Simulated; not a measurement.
# Ti2BI3: one candidate of a structure search, part 3 of 3

The task: take a trial cell of Ti2BI3 to zero force and stress.

DFT PBE, scalar-relativistic, plane waves, PAW.

**4. Relaxation on the finer mesh**

The end of the coarse run is made exact in the group found at a tolerance of 0.06 Å and reduced to its primitive cell.

Contents of input.yaml:

```yaml
crystal:
  lattice:
    - [3.567332386, 0.0, 0.0]
    - [-1.783666193, 3.08940047, 0.0]
    - [0.0, 0.0, 12.7346795413]
  atoms:
    - { symbol: Ti, position: [0.3333333333, 0.6666666667, 0.8293278111], spin: 0.55 }
    - { symbol: Ti, position: [0.6666666667, 0.3333333333, 0.1706721889], spin: 0.55 }
    - { symbol: B, position: [0.0, 0.0, 0.5] }
    - { symbol: I, position: [0.6666666667, 0.3333333333, 0.6813214472] }
    - { symbol: I, position: [0.0, 0.0, 0.0] }
    - { symbol: I, position: [0.3333333333, 0.6666666667, 0.3186785528] }
basis:
  ecutwfc: 420
kpoints:
  mp_grid: { grid: [12, 12, 4] }
hamiltonian:
  xc: pbe
scf:
  occupations: { method: gaussian, width: 0.1 }
output:
  forces: true
  stress: true
  eigenvalues: true
  populations: true
magnetization:
  spin_polarized: true
relax:
  adjacent_minimum: "off"
  f_tol: 0.01
  max_steps: 80
  cell: { stress_tol: 0.05 }
```

Command:

```
$ dft run input.yaml --threads 1 --pin off --max-ram 2560MiB --backend cpu --events-out ev --progress --plain --runs-dir out
```

Log:

```text
Warning: RAYON_NUM_THREADS=1 ignored (pool sized by the plan → 1); use --threads N
Engine: dft, x86_64-unknown-linux-gnu
Pseudopotentials: kind: paw
Pseudopotential: Ti, paw, valence charge 12, recommended cutoff 420 eV (normal), Ti.paw
Pseudopotential: B, paw, valence charge 3, recommended cutoff 420 eV (normal), B.paw
Pseudopotential: I, paw, valence charge 17, recommended cutoff 420 eV (normal), I.paw
Functional definition: PBE
  parameter kappa = 0.804
  parameter beta = 0.06672455060314922
  exchange = pbe_x(kappa = kappa, mu = beta*pi^2/3)
  correlation = pbe_c(beta = beta)
Crystal: 6 atoms, lattice volume = 140.348 Å³
Basis set: ecut = 420 eV, 2713 PW (Γ), exchange–correlation on 48×48×180 points (8 copies of the dense FFT grid, shifted against one another)
Bands: 48, of which v1, the nominal top of the filled ones, is band 39 counted from 1 (38 counted from 0)
Symmetry: 12 space group operations
Space group: P-3m1 (ITA 164), of the structure as read, at distance tolerance 5.2e-5 Å
Magnetic group: BNS 164.85 (UNI 1315), of the structure as read, at distance tolerance 5.2e-5 Å
k-points: 69 of 576
Non-local potential: Ti, projectors of the file, l = 0: 3, l = 1: 2, l = 2: 3, l = 3: 1
Non-local potential: B, projectors of the file, l = 0: 2, l = 1: 2, l = 2: 1
Non-local potential: I, projectors of the file, l = 0: 2, l = 1: 2, l = 2: 2, l = 3: 2
PAW form: soft (Blöchl's): semilocal exchange-correlation on the pseudo side does not see the compensation charge
PAW one-centre angular grid: Ti, 590 points (default); XC on 64 Gauss nodes
PAW one-centre angular grid: B, 110 points (default); XC on 64 Gauss nodes
PAW one-centre angular grid: I, 590 points (default); XC on 64 Gauss nodes
Initial density: superposition of atomic densities (chi_scale 0.1, normalization cell, long waves 58 % of neutral atoms (reshape's long-wave potential 1.58 eV rms, cloud 2.99 Å wide))
Starting moments: Σ|m| = 1.1 μB on 2 of 6 sites
Initial wavefunctions: pseudopotential atomic-orbital guess
Functional: x = pbe(κ = 0.804, μ = 0.2195149727645171), c = pbe(β = 0.06672455060314922)
SCF iter   1: F=—  HF=-27694.864007 eV  |F-HF|=—  |Δ(HF+E_count)|=         —  Δρ=6.26e-2 (↑6.21e-2 ↓6.26e-2)  dr2=1.11e2  dr2_m=8.53e-3  M=0.778 μB ∫|m|=1.072 μB  β_m=0.30  ethr=3.10e-3  ⟨swp⟩=7.5  Hψ=28997  notcnv=0
Mixer restart at iter 1: flushing history
preconditioner: auto → Kerker (q_TF=auto, 2.474 Å⁻¹)  [metal: Δε(μ)=0.022 eV  Ē_g=6.438 eV  σ=0.100 eV  W_gap=0.12  n_scr=40 (ndim 8)  ℏωp=17.7 eV  f_vac=0.002  D(μ)=4.84/eV (n_scr^D=40)]
spin=Collinear: Kerker preconditioning applied to the charge; magnetization (m = ρ↑ − ρ↓) channel mixes plain (no charge-response kernel on spin).
SCF iter   2: F=—  HF=-27694.530388 eV  |F-HF|=—  |Δ(HF+E_count)|=   3.34e-1  Δρ=3.82e-2 (↑3.38e-2 ↓3.82e-2)  dr2=6.36e1  dr2_m=1.58e-2  M=0.646 μB ∫|m|=0.941 μB  β_m=0.51  ethr=3.10e-3  ⟨swp⟩=3.6  Hψ=15195  notcnv=0  defer=258
SCF iter   3: F=—  HF=-27689.510383 eV  |F-HF|=—  |Δ(HF+E_count)|=    5.02e0  Δρ=1.51e-2 (↑1.51e-2 ↓1.24e-2)  dr2=7.32e0  dr2_m=6.03e-3  M=0.784 μB ∫|m|=0.871 μB  β_m=0.66  ethr=3.10e-3  ⟨swp⟩=5.5  Hψ=18256  notcnv=0  defer=280
SCF iter   4: F=—  HF=-27690.148391 eV  |F-HF|=—  |Δ(HF+E_count)|=   6.38e-1  Δρ=7.33e-3 (↑7.33e-3 ↓7.01e-3)  dr2=6.49e-1  dr2_m=1.04e-3  M=0.809 μB ∫|m|=0.877 μB  β_m=0.83  ethr=3.10e-3  ⟨swp⟩=3.2  Hψ=12331  notcnv=0  defer=218
SCF iter   5: F=—  HF=-27690.203803 eV  |F-HF|=—  |Δ(HF+E_count)|=   5.54e-2  Δρ=4.14e-3 (↑3.64e-3 ↓4.14e-3)  dr2=1.09e0  dr2_m=4.30e-4  M=0.779 μB ∫|m|=0.838 μB  β_m=0.75  ethr=8.32e-4  ⟨swp⟩=4.0  Hψ=10564  notcnv=0  defer=217
SCF iter   6: F=—  HF=-27690.186052 eV  |F-HF|=—  |Δ(HF+E_count)|=   1.78e-2  Δρ=2.79e-3 (↑2.46e-3 ↓2.79e-3)  dr2=5.33e-1  dr2_m=1.26e-4  M=0.747 μB ∫|m|=0.812 μB  β_m=0.87  ethr=8.32e-4  ⟨swp⟩=1.8  Hψ=7842  notcnv=0  defer=199
SCF iter   7: F=—  HF=-27690.168348 eV  |F-HF|=—  |Δ(HF+E_count)|=         —  Δρ=1.01e-3 (↑6.00e-4 ↓1.01e-3)  dr2=5.57e-2  dr2_m=1.90e-4  M=0.683 μB ∫|m|=0.757 μB  β_m=0.87  ethr=6.83e-4  ⟨swp⟩=1.4  Hψ=6714  notcnv=0  defer=202
SCF iter   8: F=—  HF=-27690.166796 eV  |F-HF|=—  |Δ(HF+E_count)|=   1.55e-3  Δρ=4.62e-4 (↑3.04e-4 ↓4.62e-4)  dr2=8.04e-3  dr2_m=1.01e-4  M=0.652 μB ∫|m|=0.727 μB  β_m=0.94  ethr=7.14e-5  ⟨swp⟩=1.0  Hψ=6640  notcnv=0  defer=202
SCF iter   9: F=—  HF=-27690.166705 eV  |F-HF|=—  |Δ(HF+E_count)|=   9.07e-5  Δρ=4.40e-4 (↑2.58e-4 ↓4.40e-4)  dr2=5.91e-4  dr2_m=1.40e-4  M=0.595 μB ∫|m|=0.667 μB  β_m=0.60  ethr=1.03e-5  ⟨swp⟩=2.0  Hψ=9049  notcnv=0  defer=202
SCF iter  10: F=—  HF=-27690.166891 eV  |F-HF|=—  |Δ(HF+E_count)|=   1.86e-4  Δρ=4.29e-4 (↑4.29e-4 ↓3.14e-4)  dr2=1.07e-3  dr2_m=1.63e-4  M=0.538 μB ∫|m|=0.606 μB  β_m=0.53  ethr=7.58e-7  ⟨swp⟩=2.0  Hψ=9467  notcnv=0  defer=197
SCF iter  11: F=—  HF=-27690.166965 eV  |F-HF|=—  |Δ(HF+E_count)|=   7.41e-5  Δρ=3.10e-4 (↑2.61e-4 ↓3.10e-4)  dr2=1.09e-4  dr2_m=1.02e-4  M=0.485 μB ∫|m|=0.548 μB  β_m=0.17  ethr=7.58e-7  ⟨swp⟩=2.0  Hψ=8320  notcnv=0  defer=197
SCF iter  12: F=—  HF=-27690.167033 eV  |F-HF|=—  |Δ(HF+E_count)|=   6.80e-5  Δρ=2.52e-4 (↑2.52e-4 ↓2.20e-4)  dr2=4.03e-5  dr2_m=6.89e-5  M=0.454 μB ∫|m|=0.515 μB  β_m=0.37  ethr=1.39e-7  ⟨swp⟩=2.0  Hψ=8655  notcnv=0  defer=197
SCF iter  13: F=—  HF=-27690.167219 eV  |F-HF|=—  |Δ(HF+E_count)|=   1.86e-4  Δρ=1.36e-4 (↑1.36e-4 ↓1.17e-4)  dr2=2.07e-5  dr2_m=1.67e-5  M=0.343 μB ∫|m|=0.392 μB  β_m=0.72  ethr=5.17e-8  ⟨swp⟩=3.1  Hψ=13915  notcnv=0  defer=197
SCF iter  14: F=—  HF=-27690.167367 eV  |F-HF|=—  |Δ(HF+E_count)|=   1.48e-4  Δρ=6.35e-5 (↑6.35e-5 ↓6.16e-5)  dr2=5.36e-6  dr2_m=4.10e-6  M=0.215 μB ∫|m|=0.249 μB  β_m=0.86  ethr=2.65e-8  ⟨swp⟩=3.8  Hψ=14852  notcnv=0  defer=197
SCF iter  15: F=—  HF=-27690.167424 eV  |F-HF|=—  |Δ(HF+E_count)|=   5.74e-5  Δρ=4.73e-5 (↑2.43e-5 ↓4.73e-5)  dr2=3.35e-6  dr2_m=1.28e-6  M=0.127 μB ∫|m|=0.148 μB  β_m=0.93  ethr=6.87e-9  ⟨swp⟩=3.9  Hψ=16211  notcnv=0  defer=192
SCF iter  16: F=—  HF=-27690.167445 eV  |F-HF|=—  |Δ(HF+E_count)|=   2.06e-5  Δρ=2.48e-5 (↑1.82e-5 ↓2.48e-5)  dr2=1.87e-6  dr2_m=3.90e-7  M=0.071 μB ∫|m|=0.084 μB  β_m=0.96  ethr=4.29e-9  ⟨swp⟩=3.7  Hψ=15149  notcnv=0  defer=189
SCF iter  17: F=—  HF=-27690.167454 eV  |F-HF|=—  |Δ(HF+E_count)|=   8.66e-6  Δρ=1.26e-5 (↑9.38e-6 ↓1.26e-5)  dr2=9.92e-7  dr2_m=4.51e-8  M=0.012 μB ∫|m|=0.015 μB  β_m=0.98  ethr=2.39e-9  ⟨swp⟩=4.0  Hψ=16424  notcnv=0  defer=189
SCF iter  18: F=—  HF=-27690.167453 eV  |F-HF|=—  |Δ(HF+E_count)|=   6.16e-7  Δρ=7.47e-6 (↑5.66e-6 ↓7.47e-6)  dr2=1.48e-7  dr2_m=4.07e-8  M=-0.025 μB ∫|m|=0.028 μB  β_m=0.99  ethr=1.27e-9  ⟨swp⟩=4.0  Hψ=15751  notcnv=0  defer=188
SCF iter  19: F=—  HF=-27690.167454 eV  |F-HF|=—  |Δ(HF+E_count)|=   6.11e-7  Δρ=5.66e-6 (↑3.50e-6 ↓5.66e-6)  dr2=1.54e-7  dr2_m=1.28e-8  M=-0.014 μB ∫|m|=0.016 μB  β_m=1.00  ethr=1.90e-10  ⟨swp⟩=3.7  Hψ=15315  notcnv=0  defer=188
SCF iter  20: F=—  HF=-27690.167454 eV  |F-HF|=—  |Δ(HF+E_count)|=   3.16e-7  Δρ=2.48e-6 (↑1.59e-6 ↓2.48e-6)  dr2=6.05e-8  dr2_m=8.75e-10  M=-0.003 μB ∫|m|=0.003 μB  β_m=1.00  ethr=1.90e-10  ⟨swp⟩=3.9  Hψ=15055  notcnv=0  defer=188
SCF iter  21: F=—  HF=-27690.167454 eV  |F-HF|=—  |Δ(HF+E_count)|=   5.85e-9  Δρ=6.41e-7 (↑6.41e-7 ↓4.98e-7)  dr2=5.31e-9  dr2_m=2.31e-10  M=0.000 μB ∫|m|=0.000 μB  β_m=1.00  ethr=7.76e-11  ⟨swp⟩=3.0  Hψ=13829  notcnv=0  defer=188
iter 22 did not close the SCF: its close was put off until two iterations running show no level that it waits for move by more than its bar (scf_convergence_deferred on its scf_iter line)
SCF iter  22: F=-27690.167454 eV  HF=-27690.167454 eV  |F-HF|=7.93e-10  |Δ(HF+E_count)|=  2.87e-10  Δρ=3.97e-7 (↑3.97e-7 ↓3.70e-7)  dr2=1.14e-9  dr2_m=1.15e-11  M=-0.000 μB ∫|m|=0.001 μB  β_m=1.00  ethr=6.81e-12  ⟨swp⟩=11.8  Hψ=30304  notcnv=0
iter 23 did not close the SCF: its close was put off until two iterations running show no level that it waits for move by more than its bar (scf_convergence_deferred on its scf_iter line)
SCF iter  23: F=-27690.167454 eV  HF=-27690.167454 eV  |F-HF|=3.64e-11  |Δ(HF+E_count)|=  1.02e-10  Δρ=1.00e-7 (↑1.00e-7 ↓7.73e-8)  dr2=6.27e-11  dr2_m=2.36e-12  M=-0.000 μB ∫|m|=0.000 μB  β_m=1.00  ethr=1.46e-12  ⟨swp⟩=1.0  Hψ=18390  notcnv=0
SCF iter  24: F=-27690.167454 eV  HF=-27690.167454 eV  |F-HF|=5.46e-11  |Δ(HF+E_count)|=  4.00e-11  Δρ=7.41e-8 (↑7.41e-8 ↓5.13e-8)  dr2=5.60e-11  dr2_m=1.58e-12  M=0.000 μB ∫|m|=0.000 μB  ethr=1.00e-12  ⟨swp⟩=1.0  Hψ=19493  notcnv=0
WARN: the starting moments were not kept: the SCF closed with an absolute magnetisation of 8.4e-5 μB, where they sum to 1.1 μB in size (2 sites). That is at most 0.1 of that sum. Measured as dr2_m measures the in/out step, that magnetisation stands 8.8e-10 eV from none, at or under the dr2_threshold of 1.0e-7 eV: it is no larger than a step whose dr2_m would equal this threshold. The system may hold no moment; this SCF shows only that its start led to no more than that. To try another start: raise the starting moments (crystal.atoms[].spin, magnetization.per_species, magnetization.initial_magnetization, or on a non-collinear deck that types none of these the spinor_matrix: blocks that start its atoms; where the total moment is fixed, keep their sum and leave initial_magnetization as it is; typed ones take the place of any that the run laid by itself, positive ones on a crystal's lanthanoids without a Hubbard term where scf.initial_density.shell_occupations: [] is typed) or, if the notice of its spin-set hold's release reads "site moments contracting" or "site moments show no strong build", lengthen the hold (scf.mixing.spin_hold: { on: { confirm: 4 } }). Each may lead to a state that holds a moment. A second SCF, from the converged charge density, with the starting moments and any scf.initial_density.shell_occupations laid on it anew, would have followed, and was not run: the deck does not ask for one (magnetization.retry_lost_moments is false, the default). To let it run, set magnetization.retry_lost_moments: true and run the deck again, where that key's refused combinations let it; where memory then withholds it, that run's warning says so.
SCF 1 converged in 24 iterations: F = -27690.167454 eV  dr2 = 5.60e-11
relax step   1: F+E_penalty+E_count = -27690.16745383 eV  Δ(F+E_penalty+E_count) = +0.000e0 eV  max|allowed force component| = 2.035e-2 eV/Å  Δτ_max = 0.0000 Å  P = -0.331 GPa  Ω = 140.348 Å³  (24 SCF iters, dr2 threshold 1.00e-7 eV, accepted)
[... 27 lines left out ...]
relax step   2: F+E_penalty+E_count = -27690.16786305 eV  Δ(F+E_penalty+E_count) = -4.092e-4 eV  max|allowed force component| = 9.355e-3 eV/Å  Δτ_max = 0.0063 Å  P = +0.294 GPa  Ω = 138.746 Å³  energy of the carried Pulay correction = +2.668e-4 eV  (13 SCF iters, dr2 threshold 4.02e-7 eV, accepted)
[... 22 lines left out ...]
relax step   3: F+E_penalty+E_count = -27690.16875465 eV  Δ(F+E_penalty+E_count) = -8.916e-4 eV  max|allowed force component| = 9.521e-4 eV/Å  Δτ_max = 0.0023 Å  P = -0.004 GPa  Ω = 139.531 Å³  energy of the carried Pulay correction = +1.357e-4 eV  (12 SCF iters, dr2 threshold 3.74e-7 eV, accepted)
[... 13 lines left out ...]
relax step   4: F+E_penalty+E_count = -27690.16861773 eV  Δ(F+E_penalty+E_count) = +1.369e-4 eV  max|allowed force component| = 9.873e-4 eV/Å  Δτ_max = 0.0000 Å  P = -0.004 GPa  Ω = 139.531 Å³  stress off target by 6.18e-3 GPa  SCF on the basis re-selected at this cell (its energy is not comparable with the rows above)  (6 SCF iters)
basis re-selected at this cell: Δ(F+E_penalty+E_count) = +1.369e-4 eV, ΔP = +0.000 GPa vs the last step (what re-selecting the basis moved, of the pressure what is left beyond the Pulay correction that the steps carried, after the strain that the cell walked since its last selection, with what the two solves' SCF thresholds leave and, on support functions, any second-order correction that the steps lacked; it is no measure of the basis error at this ecutwfc). This SCF's stress stands 6.18e-3 GPa from its target on what of the cell is left free (relax.cell.stress_tol is 5.00e-2 GPa) and its largest allowed force component is 9.87e-4 eV/Å (relax.f_tol is 1.00e-2 eV/Å): within both
SCF converged after 6 iterations
Magnetization: -0.0002 μB (38.9999 up, 39.0001 down)
Absolute magnetization: 0.0002 μB (∫|ρ↑−ρ↓|, with the PAW one-centre terms)
Spin contamination: 0.0000 ħ² per cell (⟨S²⟩ above its minimum at these occupations)
Per-site moments (μB) at R_I (Å): [(-5.55314253398666e-5, 1.150005983879554), (-5.553142533969478e-5, 1.1500059838795538), (3.398484758962963e-6, 1.2759393126591478), (1.6400567573390818e-6, 1.150005983879554), (-8.82783880180541e-7, 1.2323639471509535), (1.6400567573836616e-6, 1.1500059838795538)]
Free energy (F): -27690.168618 eV
Harris-Foulkes:  -27690.168618 eV  (|F-HF|=7.28e-12)
Internal energy: -27690.134248 eV  (E = F + TS)
E sigma→0 (E₀):  -27690.151433 eV
Entropy (-TS):   -0.034370 eV (-5.728 meV/atom)
Fermi energy:    11.251264 eV
--- Per-component energies (eV) ---
  E_band       = -1333.663256
  E_kinetic    = 1146.978393
  E_local      = -8341.423906  (includes V_loc(G=0)·N_el)
  E_nonlocal   = -234.946564
  E_hartree    = 4176.684966
  E_xc         = -606.986221
  E_vxc        = -662.621750  (∫ρ·V_xc dr)
  E_paw        = -16623.532848  (= ΣΔE_a)
  E_vpaw       = -1595.019514  (= ΣTr[D̂ρ^β])
  E_aug_tail   = 0.000187  (compensation charges beyond the density's cutoff)
  E_ewald      = -7206.908256
  E_smearing   = -0.034370  (= −TS)
  E_closure    = -0.000000  (closes the sum)
  Σ components = -27690.168618   (vs F -27690.168618, Δ=0.00e0)
--- Forces (eV/Å), atoms counted from 1 ---
  atom   1  Ti     0.00000000    -0.00000000    -0.00065862
  atom   2  Ti    -0.00000000     0.00000000     0.00065862
  atom   3  B     -0.00000000     0.00000000     0.00000000
  atom   4  I      0.00000000     0.00000000     0.00098727
  atom   5  I      0.00000000    -0.00000000     0.00000000
  atom   6  I     -0.00000000    -0.00000000    -0.00098727
  max |Σ_I F_I| component: 1.29e-31 eV/Å
--- Stress (GPa, compression-positive) ---
       -0.006184       0.000000       0.000000
       -0.000000      -0.006184      -0.000000
        0.000000      -0.000000       0.001003
  P = ⅓ Tr σ = -0.0038 GPa (-0.038 kbar)
--- Band table (eV; the first three rows and the last of 138) ---
  k-point 0 ↑: bands = ["-46.0876", "-46.0875", "-35.6575", "-35.6365", "-35.6365", "-35.5785", "-35.5785", "-35.1617", "-35.1617", "-35.1543", "-35.1543", "-35.1543", "-35.1543", "-35.1324", "-35.1324", "-35.1324", "-35.1324", "-22.3977", "-22.3941", "-22.3403", "-22.3403", "-22.3401", "-22.3401", "-4.4524", "-3.8476", "-3.8390", "3.6573", "4.1195", "6.3553", "7.7687", "8.8277", "8.8277", "9.3732", "9.3732", "9.9013", "9.9013", "10.7109", "10.9924", "11.6077", "11.6077", "11.7181", "11.7181", "12.4516", "12.4516", "12.9598", "12.9598", "13.3703", "14.0136"]
[... 3 lines left out ...]
--- Relaxed structure (3 steps of the walk, 3 accepted, 1 SCFs on fresh bases) ---
  F+E_penalty+E_count = -27690.16861773 eV   max|allowed force component| = 9.873e-4 eV/Å   (the final SCF, on the basis selected at the relaxed cell)
  cell:  # Å, volume = 139.5307 Å³
    - [3.556341683976938, -1.7627370398080968e-34, -7.050948159232387e-34]
    - [-1.778170841988469, 3.079882242861558, -3.1428587576808657e-19]
    - [-2.5170507133791665e-33, -1.295503755863393e-18, 12.738907618445696]
  atoms:
    - { symbol: Ti, position: [0.33333333333333337, 0.6666666666666667, 0.829643181979877] }
    - { symbol: Ti, position: [0.6666666666666667, 0.33333333333333337, 0.1703568180201232] }
    - { symbol: B, position: [-1.2037062152420224e-35, 0.0, 0.5] }
    - { symbol: I, position: [0.6666666666666667, 0.33333333333333337, 0.6816032661918785] }
    - { symbol: I, position: [-3.467099112964569e-35, -1.5260294207450088e-35, 1.1351702192105315e-20] }
    - { symbol: I, position: [0.33333333333333337, 0.6666666666666667, 0.3183967338081215] }
--- Löwdin populations: 6 sites ---
  site symbol       q [e]    m [muB]
     0     Ti     11.7170    -0.0001
     1     Ti     11.7170    -0.0001
     2      B      3.4430     0.0000
     3      I     16.7536     0.0000
     4      I     16.9992     0.0000
     5      I     16.7536     0.0000
  spilling = 0.007904 (of n_electrons = 78.000000)
```

Run time: 15 min. Hardware: 1 thread of Intel Xeon at 2.50GHz (Skylake/Cascade Lake), shared host; peak memory 0.93 GiB.

Relaxation path:

| step | energy from step 1 (eV/cell) | largest force component (eV/Å) | pressure (GPa) | volume (Å³) |
| --- | --- | --- | --- | --- |
| 1 | 0.0000 | 0.0204 | -0.33 | 140.35 |
| 2 | -0.0004 | 0.0094 | 0.29 | 138.75 |
| 3 | -0.0013 | 0.0010 | 0.00 | 139.53 |
| 4 | -0.0012 | 0.0010 | 0.00 | 139.53 |

Step 1 is the start. Step 4 repeats the geometry before it on a plane-wave basis chosen anew for that cell, so its energy need not be comparable with the rows above.

|  | before | after | change |
| --- | --- | --- | --- |
| a (Å) | 3.567 | 3.556 | -0.3 % |
| b (Å) | 3.567 | 3.556 | -0.3 % |
| c (Å) | 12.735 | 12.739 | 0.0 % |
| volume (Å³/atom) | 23.39 | 23.26 | -0.6 % |
| shortest distance (Å) | 2.792 | 2.788 | -0.1 % |
| space group (0.01 Å) | P-3m1 | P-3m1 | same |

The run keeps the 12 symmetry operations of the start, so it could not have lowered the symmetry.

Site by site:

| atom | Löwdin electrons |
| --- | --- |
| Ti1 | 11.72 |
| Ti2 | 11.72 |
| B3 | 3.44 |
| I4 | 16.75 |
| I5 | 17.00 |
| I6 | 16.75 |

The Löwdin counts miss 0.62 of the 78 electrons, which the atomic orbitals do not span, so they are no charges.

**5. Variant: structure, spin_polarized left out**

Contents of input.yaml:

```yaml
crystal:
  lattice:
    - [3.556341684, 0.0, 0.0]
    - [-1.778170842, 3.0798822429, 0.0]
    - [0.0, 0.0, 12.7389076184]
  atoms:
    - { symbol: Ti, position: [0.3333333333, 0.6666666667, 0.829643182] }
    - { symbol: Ti, position: [0.6666666667, 0.3333333333, 0.170356818] }
    - { symbol: B, position: [0.0, 0.0, 0.5] }
    - { symbol: I, position: [0.6666666667, 0.3333333333, 0.6816032662] }
    - { symbol: I, position: [0.0, 0.0, 0.0] }
    - { symbol: I, position: [0.3333333333, 0.6666666667, 0.3183967338] }
basis:
  ecutwfc: 420
kpoints:
  mp_grid: { grid: [12, 12, 4] }
hamiltonian:
  xc: pbe
scf:
  occupations: { method: gaussian, width: 0.1 }
output:
  forces: true
  eigenvalues: true
  stress: true
```

Command:

```
$ dft run input.yaml --threads 1 --pin off --max-ram 2560MiB --backend cpu --events-out ev --progress --plain --runs-dir out
```

Log, cut to the lines that bear on the results:

```text
Warning: RAYON_NUM_THREADS=1 ignored (pool sized by the plan → 1); use --threads N
[...]
Pseudopotentials: kind: paw
Pseudopotential: Ti, paw, valence charge 12, recommended cutoff 420 eV (normal), Ti.paw
Pseudopotential: B, paw, valence charge 3, recommended cutoff 420 eV (normal), B.paw
Pseudopotential: I, paw, valence charge 17, recommended cutoff 420 eV (normal), I.paw
Functional definition: PBE
[...]
Crystal: 6 atoms, lattice volume = 139.531 Å³
[...]
  atom   3  B      0.00000000     0.00000000     0.00000000
  atom   4  I     -0.00000000    -0.00000000     0.00101267
  atom   5  I     -0.00000000     0.00000000     0.00000000
  atom   6  I     -0.00000000     0.00000000    -0.00101267
[...]
--- Stress (GPa, compression-positive) ---
       -0.006177       0.000000       0.000000
        0.000000      -0.006177       0.000000
        0.000000       0.000000       0.001069
  P = ⅓ Tr σ = -0.0038 GPa (-0.038 kbar)
--- Band table (eV; the first three rows and the last of 69) ---
[...]
```

Wall time 63 s (1 thread of Intel Xeon at 2.50GHz (Skylake/Cascade Lake), shared host); peak memory 0.62 GiB.

| run | ending | energy change | pressure (GPa) | gap (eV) | force (eV/Å) | cycles | time |
| --- | --- | --- | --- | --- | --- | --- | --- |
| step 4 | converged | 0 | 0.0 | 0.00 | 0.00 | - | 15 min |
| variant | converged | 0.0 meV/atom | 0.0 | 0.00 | 0.00 | 9 | 63 s |


**6. What came out**

The summary covers parts 1 to 3. Changes of volume or cell count from the first structure of part 1.

| quantity | value |
| --- | --- |
| symmetry at the end (tolerance 0.05 Å) | space group P-3m1 (No. 164) |
| conventional cell | a = 3.556 Å, b = 3.556 Å, c = 12.739 Å, α = 90.00°, β = 90.00°, γ = 120.00° |
| volume | 23.26 Å³/atom |
| energy over the elements | +0.64 eV/atom |
| gap on the mesh | none (metal) |

What this shows: The space group P-3m1 (No. 164) is kept, and the volume per atom grows by 49.7 % from the first guess. With a positive formation energy it can't be a ground state. No finished test with a distortion of lower symmetry is shown, so the end may be a saddle point. The runs treat I without spin-orbit coupling. Other magnetic orders were not searched.
